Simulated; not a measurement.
# ZrSi3O8: the cell at several levels of theory, part 2 of 3

The system is ZrSi3O8 (tetragonal host), a generated structure that needn't be the ground state.

Plane waves. The steps go on from the part before.

**3. r2SCAN: cell and atoms**

The cell of step 2 is the starting point.

File input.yaml:

```yaml
crystal:
  lattice:
    - [3.5520766068, 0.0, 0.0]
    - [0.0, 5.7721728276, 0.0]
    - [0.0, 0.0, 6.3570643547]
  atoms:
    - { symbol: Si, position: [0.5, 0.2470106347, 0.5758608321] }
    - { symbol: Si, position: [0.0, 0.0, -0.0956891862] }
    - { symbol: O, position: [0.5, 0.0, 0.4354539076] }
    - { symbol: O, position: [0.0, 0.2071331587, 0.0860925213] }
    - { symbol: O, position: [0.0, 0.2320992053, 0.6666347837] }
    - { symbol: O, position: [0.5, 0.0, 0.8249820407] }
    - { symbol: Si, position: [0.5, 0.7529893653, 0.5758608321] }
    - { symbol: Zr, position: [0.0, 0.5, -0.0494132904] }
    - { symbol: O, position: [0.5, 0.5, 0.4292953455] }
    - { symbol: O, position: [0.0, 0.7928668413, 0.0860925213] }
    - { symbol: O, position: [0.0, 0.7679007947, 0.6666347837] }
    - { symbol: O, position: [0.5, 0.5, 0.7981949085] }
kpoints:
  mp_grid: { grid: [6, 4, 4] }
hamiltonian:
  xc: r2scan
scf:
  occupations: { method: fermi_dirac, width: 0.02 }
relax:
  f_tol: 0.005
  cell: {}
```

The program printed:

```text
Engine: dft, x86_64-unknown-linux-gnu
Pseudopotentials: kind: paw
Pseudopotential: Si, paw, valence charge 4, recommended cutoff 500 eV (meta_gga), Si.paw
Pseudopotential: O, paw, valence charge 6, recommended cutoff 500 eV (meta_gga), O.paw
Pseudopotential: Zr, paw, valence charge 12, recommended cutoff 500 eV (meta_gga), Zr.paw
Functional definition: r2SCAN
  parameter k0 = 0.174
  parameter k1 = 0.065
  parameter a1 = 4.9479
  exchange = r2scan_x(k0 = k0, k1 = k1, a1 = a1)
  correlation = r2scan_c
Crystal: 12 atoms, lattice volume = 130.340 Å³
Basis set: ecut = 500 eV, 3319 PW (Γ), exchange–correlation on 108×180×192 points (64 copies of the dense FFT grid, shifted against one another)
Bands: 48, of which v1, the nominal top of the filled ones, is band 36 counted from 1 (35 counted from 0)
Symmetry: 4 space group operations
Space group: Pmm2 (ITA 25), of the structure as read, at distance tolerance 5.1e-5 Å
k-points: 36 of 96 (time reversal used)
Non-local potential: Si, projectors of the file, l = 0: 2, l = 1: 2, l = 2: 2
Non-local potential: O, projectors of the file, l = 0: 2, l = 1: 2, l = 2: 1
Non-local potential: Zr, projectors of the file, l = 0: 3, l = 1: 2, l = 2: 2, l = 3: 2
PAW form: soft (Blöchl's): semilocal exchange-correlation on the pseudo side does not see the compensation charge
PAW frozen core: Si, regenerated for the run's functional (the file was generated under x = pbe(κ = 0.804, μ = 0.2195149727645171), c = pbe(β = 0.06672455060314922))
PAW frozen core: O, regenerated for the run's functional (the file was generated under x = pbe(κ = 0.804, μ = 0.2195149727645171), c = pbe(β = 0.06672455060314922))
PAW frozen core: Zr, regenerated for the run's functional (the file was generated under x = pbe(κ = 0.804, μ = 0.2195149727645171), c = pbe(β = 0.06672455060314922))
PAW one-centre angular grid: Si, 302 points (default); XC on 160 Gauss nodes
PAW one-centre angular grid: O, 302 points (default); XC on 160 Gauss nodes
PAW one-centre angular grid: Zr, 590 points (default); XC on 160 Gauss nodes
Initial density: superposition of atomic densities (neutral atoms: chi_scale 0, normalization atom), corrected by the library's trained network
Initial wavefunctions: pseudopotential atomic-orbital guess
Functional: x = r2scan, c = r2scan; τ floored in thin density (d = 2e-4 eV/Å³)
SCF iter   1: F=—  HF=-10672.169107 eV  |F-HF|=—  |Δ(HF+E_count)|=         —  Δρ=1.20e-2  dr2=2.32e-1  dr2_τ=8.49e-1  ethr=1.77e-3  ⟨swp⟩=7.8  Hψ=8602  notcnv=0  defer=27
preconditioner: auto → Resta (q_TF=auto, 2.471 Å⁻¹)  ε∞=3.5  [insulator: Δε(μ)=4.649 eV  Ē_g=17.334 eV  σ=0.020 eV  W_gap=1.00  n_scr=38 (ndim 8)  ℏωp=27.2 eV  f_vac=0.067  D(μ)=0.00/eV (n_scr^D=0)  ε∞_Penn≈3.5]
SCF iter   2: F=—  HF=-10672.567834 eV  |F-HF|=—  |Δ(HF+E_count)|=   3.99e-1  Δρ=6.89e-3  dr2=4.34e-2  dr2_τ=6.15e-3  ethr=3.22e-4  ⟨swp⟩=3.0  Hψ=3572  notcnv=0  defer=153
SCF iter   3: F=—  HF=-10672.565697 eV  |F-HF|=—  |Δ(HF+E_count)|=   2.14e-3  Δρ=2.67e-3  dr2=8.23e-3  dr2_τ=9.87e-4  ethr=6.03e-5  ⟨swp⟩=2.5  Hψ=2771  notcnv=0  defer=45
automatic band count: iteration 3 solves 45 bands in place of 48: the levels show a gap, and the empty bands left out lie too high to hold charge; the band table lists the bands solved (type scf.n_extra_bands for more)
SCF iter   4: F=—  HF=-10672.564926 eV  |F-HF|=—  |Δ(HF+E_count)|=   7.71e-4  Δρ=7.13e-4  dr2=4.81e-4  dr2_τ=1.24e-4  ethr=1.14e-5  ⟨swp⟩=2.2  Hψ=2778  notcnv=0  defer=45
SCF iter   5: F=—  HF=-10672.564944 eV  |F-HF|=—  |Δ(HF+E_count)|=   1.88e-5  Δρ=2.27e-4  dr2=4.84e-5  dr2_τ=4.49e-6  ethr=6.69e-7  ⟨swp⟩=2.0  Hψ=2610  notcnv=0  defer=45
SCF iter   6: F=—  HF=-10672.564999 eV  |F-HF|=—  |Δ(HF+E_count)|=   5.46e-5  Δρ=8.89e-5  dr2=8.34e-6  dr2_τ=1.18e-6  ethr=6.72e-8  ⟨swp⟩=2.0  Hψ=2573  notcnv=0  defer=45
SCF iter   7: F=—  HF=-10672.564998 eV  |F-HF|=—  |Δ(HF+E_count)|=   8.28e-7  Δρ=2.40e-5  dr2=7.20e-7  dr2_τ=8.29e-8  ethr=1.16e-8  ⟨swp⟩=2.0  Hψ=2647  notcnv=0  defer=45
SCF iter   8: F=-10672.564998 eV  HF=-10672.564998 eV  |F-HF|=2.65e-8  |Δ(HF+E_count)|=   2.14e-7  Δρ=8.25e-6  dr2=8.53e-8  dr2_τ=7.07e-9  ethr=1.39e-10  ⟨swp⟩=5.0  Hψ=6508  notcnv=0
SCF 1 converged in 8 iterations: F = -10672.564998 eV  dr2 = 8.53e-8
relax step   1: F+E_penalty+E_count = -10672.56499841 eV  Δ(F+E_penalty+E_count) = +0.000e0 eV  max|allowed force component| = 5.221e-1 eV/Å  Δτ_max = 0.0000 Å  P = -6.139 GPa  Ω = 130.340 Å³  (8 SCF iters, dr2 threshold 1.00e-7 eV, accepted)
[... from here on, the SCF cycles and remarks between the steps are left out ...]
relax step   2: F+E_penalty+E_count = -10672.68841085 eV  Δ(F+E_penalty+E_count) = -1.234e-1 eV  max|allowed force component| = 4.691e-1 eV/Å  Δτ_max = 0.0975 Å  P = -2.246 GPa  Ω = 122.611 Å³  energy of the carried Pulay correction = +4.289e-3 eV  (7 SCF iters, dr2 threshold 1.20e-6 eV, accepted)
relax step   3: F+E_penalty+E_count = -10672.73205521 eV  Δ(F+E_penalty+E_count) = -4.364e-2 eV  max|allowed force component| = 5.635e-1 eV/Å  Δτ_max = 0.0979 Å  P = +2.454 GPa  Ω = 115.577 Å³  energy of the carried Pulay correction = +8.427e-3 eV  (7 SCF iters, dr2 threshold 1.20e-6 eV, accepted)
relax step   4: F+E_penalty+E_count = -10672.74672604 eV  Δ(F+E_penalty+E_count) = -1.467e-2 eV  max|allowed force component| = 2.528e-1 eV/Å  Δτ_max = 0.0519 Å  P = +0.977 GPa  Ω = 118.088 Å³  energy of the carried Pulay correction = +6.922e-3 eV  (6 SCF iters, dr2 threshold 1.20e-6 eV, accepted)
relax step   5: F+E_penalty+E_count = -10672.75308438 eV  Δ(F+E_penalty+E_count) = -6.358e-3 eV  max|allowed force component| = 3.928e-1 eV/Å  Δτ_max = 0.0748 Å  P = -1.031 GPa  Ω = 116.680 Å³  energy of the carried Pulay correction = +7.762e-3 eV  (7 SCF iters, dr2 threshold 1.20e-6 eV, accepted)
relax step   6: F+E_penalty+E_count = -10672.76296924 eV  Δ(F+E_penalty+E_count) = -9.885e-3 eV  max|allowed force component| = 2.124e-1 eV/Å  Δτ_max = 0.0090 Å  P = +0.076 GPa  Ω = 116.179 Å³  energy of the carried Pulay correction = +8.064e-3 eV  (6 SCF iters, dr2 threshold 1.20e-6 eV, accepted)
relax step   7: F+E_penalty+E_count = -10672.76455415 eV  Δ(F+E_penalty+E_count) = -1.585e-3 eV  max|allowed force component| = 1.408e-1 eV/Å  Δτ_max = 0.0057 Å  P = +0.289 GPa  Ω = 115.933 Å³  energy of the carried Pulay correction = +8.211e-3 eV  (4 SCF iters, dr2 threshold 1.20e-6 eV, accepted)
relax step   8: F+E_penalty+E_count = -10672.76602543 eV  Δ(F+E_penalty+E_count) = -1.471e-3 eV  max|allowed force component| = 1.160e-1 eV/Å  Δτ_max = 0.0221 Å  P = +0.025 GPa  Ω = 115.937 Å³  energy of the carried Pulay correction = +8.209e-3 eV  (6 SCF iters, dr2 threshold 1.20e-6 eV, accepted)
relax step   9: F+E_penalty+E_count = -10672.76643950 eV  Δ(F+E_penalty+E_count) = -4.141e-4 eV  max|allowed force component| = 5.143e-2 eV/Å  Δτ_max = 0.0048 Å  P = -0.131 GPa  Ω = 115.859 Å³  energy of the carried Pulay correction = +8.256e-3 eV  (5 SCF iters, dr2 threshold 8.40e-7 eV, accepted)
relax step  10: F+E_penalty+E_count = -10672.76666509 eV  Δ(F+E_penalty+E_count) = -2.256e-4 eV  max|allowed force component| = 1.673e-2 eV/Å  Δτ_max = 0.0017 Å  P = +0.031 GPa  Ω = 115.814 Å³  energy of the carried Pulay correction = +8.283e-3 eV  (4 SCF iters, dr2 threshold 3.34e-7 eV, accepted)
relax step  11: F+E_penalty+E_count = -10672.76666457 eV  Δ(F+E_penalty+E_count) = +5.271e-7 eV  max|allowed force component| = 7.174e-3 eV/Å  Δτ_max = 0.0011 Å  P = +0.000 GPa  Ω = 115.842 Å³  energy of the carried Pulay correction = +8.267e-3 eV  (5 SCF iters, dr2 threshold 1.75e-8 eV, accepted)
relax step  12: F+E_penalty+E_count = -10672.76666384 eV  Δ(F+E_penalty+E_count) = +7.305e-7 eV  max|allowed force component| = 4.435e-3 eV/Å  Δτ_max = 0.0002 Å  P = -0.005 GPa  Ω = 115.850 Å³  energy of the carried Pulay correction = +8.262e-3 eV  (5 SCF iters, dr2 threshold 3.22e-9 eV, accepted)
relax step  13: F+E_penalty+E_count = -10672.75585087 eV  Δ(F+E_penalty+E_count) = +1.081e-2 eV  max|allowed force component| = 5.796e-3 eV/Å  Δτ_max = 0.0000 Å  P = +0.047 GPa  Ω = 115.850 Å³  stress off target by 5.57e-2 GPa  SCF on the basis re-selected at this cell (its energy is not comparable with the rows above)  (7 SCF iters)
relax step  14: F+E_penalty+E_count = -10672.75581797 eV  Δ(F+E_penalty+E_count) = +3.290e-5 eV  max|allowed force component| = 2.641e-3 eV/Å  Δτ_max = 0.0008 Å  P = -0.020 GPa  Ω = 115.913 Å³  energy of the carried Pulay correction = -3.990e-5 eV  (5 SCF iters, dr2 threshold 7.76e-9 eV, accepted)
relax step  15: F+E_penalty+E_count = -10672.75583603 eV  Δ(F+E_penalty+E_count) = -1.807e-5 eV  max|allowed force component| = 2.618e-3 eV/Å  Δτ_max = 0.0000 Å  P = -0.020 GPa  Ω = 115.913 Å³  stress off target by 2.79e-2 GPa  SCF on the basis re-selected at this cell (its energy is not comparable with the rows above)  (5 SCF iters)
basis re-selected at this cell: Δ(F+E_penalty+E_count) = -1.807e-5 eV, ΔP = -0.000 GPa vs the last step (what re-selecting the basis moved, of the pressure what is left beyond the Pulay correction that the steps carried, after the strain that the cell walked since its last selection, with what the two solves' SCF thresholds leave and, on support functions, any second-order correction that the steps lacked; it is no measure of the basis error at this ecutwfc). This SCF's stress stands 2.79e-2 GPa from its target on what of the cell is left free (relax.cell.stress_tol is 5.00e-2 GPa) and its largest allowed force component is 2.62e-3 eV/Å (relax.f_tol is 5.00e-3 eV/Å): within both
SCF converged after 5 iterations
Free energy (F): -10672.755836 eV
Harris-Foulkes:  -10672.755836 eV  (|F-HF|=1.64e-11)
Internal energy: -10672.755836 eV  (E = F + TS)
E sigma→0 (E₀):  -10672.755836 eV
Fermi energy:    10.502632 eV
--- Per-component energies (eV) ---
  E_band       = -138.843322
  E_kinetic    = 1909.952659
  E_local      = -3586.091547  (includes V_loc(G=0)·N_el)
  E_nonlocal   = 517.504230
  E_hartree    = 1278.352314
  E_xc         = -908.146301
  E_vxc        = -1223.686929  (∫ρ·V_xc dr)
  E_paw        = -5812.219800  (= ΣΔE_a)
  E_vpaw       = -388.009911  (= ΣTr[D̂ρ^β])
  E_aug_tail   = 0.008390  (compensation charges beyond the density's cutoff)
  E_vtau       = 74.775162  (kinetic-family band-sum trace: ∫τ·v_τ [+ j·A + Jᵃ·Aᵃ] dr)
  E_ewald      = -4071.466213
  E_core_change = -0.649568  (= ΣΔE_core)
  E_smearing   = -0.000000  (= −TS)
  E_closure    = -0.000000  (closes the sum)
  Σ components = -10672.755836   (vs F -10672.755836, Δ=0.00e0)
--- Forces (eV/Å), atoms counted from 1 ---
  atom   1  Si    -0.00000000     0.00000751     0.00094007
  atom   2  Si     0.00000000    -0.00000000     0.00029997
  atom   3  O     -0.00000000     0.00000000    -0.00116014
  atom   4  O      0.00000000     0.00179579     0.00036332
  atom   5  O     -0.00000000     0.00042202    -0.00063742
  atom   6  O      0.00000000    -0.00000000    -0.00111716
  atom   7  Si     0.00000000    -0.00000751     0.00094007
  atom   8  Zr     0.00000000    -0.00000000    -0.00260842
  atom   9  O     -0.00000000     0.00000000     0.00261719
  atom  10  O      0.00000000    -0.00179579     0.00036332
  atom  11  O      0.00000000    -0.00042202    -0.00063742
  atom  12  O      0.00000000    -0.00000000     0.00062107
  max |Σ_I F_I| component: 1.55e-5 eV/Å
--- Stress (GPa, compression-positive) ---
       -0.022016       0.000000       0.000000
        0.000000      -0.027919      -0.000000
        0.000000      -0.000000      -0.010560
  P = ⅓ Tr σ = -0.0202 GPa (-0.202 kbar)
--- Band table (eV; the first three rows and the last of 36) ---
  k-point 0: bands = ["-40.3625", "-18.4975", "-18.1922", "-17.8163", "-13.4723", "-11.5913", "-11.3578", "-10.6486", "-10.3177", "-9.9815", "-9.7928", "-8.5018", "0.4153", "0.5729", "1.4615", "1.9725", "2.4502", "2.5383", "2.8618", "2.9233", "3.3922", "3.7341", "4.6693", "4.7033", "5.3465", "5.3864", "5.8142", "6.2530", "6.3011", "6.6319", "6.7429", "7.0536", "7.4909", "7.7448", "7.9719", "8.1765", "12.7055", "13.5866", "14.4719", "14.8336", "15.1797", "15.8939", "16.6469", "17.1737", "17.6508", "19.1777", "19.3473", "19.5717"]
[... 3 lines left out ...]
--- Relaxed structure (13 steps of the walk, 13 accepted, 2 SCFs on fresh bases) ---
  F+E_penalty+E_count = -10672.75583603 eV   max|allowed force component| = 2.618e-3 eV/Å   (the final SCF, on the basis selected at the relaxed cell)
  cell:  # Å, volume = 115.9125 Å³
    - [3.469710673183048, -1.4599451075874397e-34, -3.6261452491702472e-34]
    - [-2.3724306687730917e-34, 5.813665706124118, -2.848239084993474e-17]
    - [-6.48962318671154e-34, -3.136849796717504e-17, 5.746282399506459]
  atoms:
    - { symbol: Si, position: [0.49999999999999994, 0.24742726996923842, 0.558119822465218] }
    - { symbol: Si, position: [-1.9767646833600935e-35, 1.0499746522403825e-18, -0.07889973005232347] }
    - { symbol: O, position: [0.49999999999999994, -1.2660310428482384e-18, 0.41436056062742715] }
    - { symbol: O, position: [8.867201579643848e-35, 0.2054097471792178, 0.11617582926485395] }
    - { symbol: O, position: [-1.6378907376412215e-35, 0.23433922399484367, 0.656945075188678] }
    - { symbol: O, position: [0.49999999999999994, 7.596422228418394e-19, 0.8370225420909364] }
    - { symbol: Si, position: [0.49999999999999994, 0.7525727300307619, 0.558119822465218] }
    - { symbol: Zr, position: [-1.9767646833600935e-35, 0.5, -0.021998901689946254] }
    - { symbol: O, position: [0.49999999999999994, 0.5, 0.3906452241281599] }
    - { symbol: O, position: [8.867201579643847e-35, 0.7945902528207821, 0.11617582926485395] }
    - { symbol: O, position: [-1.6378907376412215e-35, 0.7656607760051564, 0.6569450751886777] }
    - { symbol: O, position: [0.49999999999999994, 0.5, 0.796388850958247] }
```

It took 2.1 min on 1 × NVIDIA H100 80GB HBM3 with 2 threads of AMD EPYC 7R13 (Zen 3), shared host; peak host memory 1.3 GiB.

The steps:

```
step  energy change (meV/atom)  largest force (eV/Å)  pressure (GPa)  volume (Å³/atom)
   1                       0.0                0.5221           -6.14            10.862
   2                     -10.3                0.4691           -2.25            10.218
   3                     -13.9                0.5635            2.45             9.631
   4                     -15.1                0.2528            0.98             9.841
   5                     -15.7                0.3928           -1.03             9.723
   6                     -16.5                0.2124            0.08             9.682
   7                     -16.6                0.1408            0.29             9.661
   8                     -16.8                0.1160            0.03             9.661
   9                     -16.8                0.0514           -0.13             9.655
  10                     -16.8                0.0167            0.03             9.651
  11                     -16.8                0.0072            0.00             9.653
  12                     -16.8                0.0044            0.00             9.654
  13                     -15.9                0.0058            0.05             9.654
  14                     -15.9                0.0026           -0.02             9.659
  15                     -15.9                0.0026           -0.02             9.659
```

Step 13 solves the same cell on a plane-wave basis chosen anew, so the energy can jump there without a move.

The table lists every geometry solved, with passes on a fresh basis, whose energies don't compare exactly with the rows above.

Edges and angles are those of the input's own cell, so that the axes keep their names.

```
                       before   after    change
                a (Å)   3.552   3.470   -2.32 %
                b (Å)   5.772   5.814   +0.72 %
                c (Å)   6.357   5.746   -9.61 %
                α (°)  90.000  90.000   +0.00 %
                β (°)  90.000  90.000   +0.00 %
                γ (°)  90.000  90.000   +0.00 %
     volume (Å³/atom)  10.862   9.659  -11.07 %
shortest distance (Å)   1.663   1.638   -1.50 %
          space group    Pmm2    Pmm2      same
```

(Part 2 of 3 ends here.)
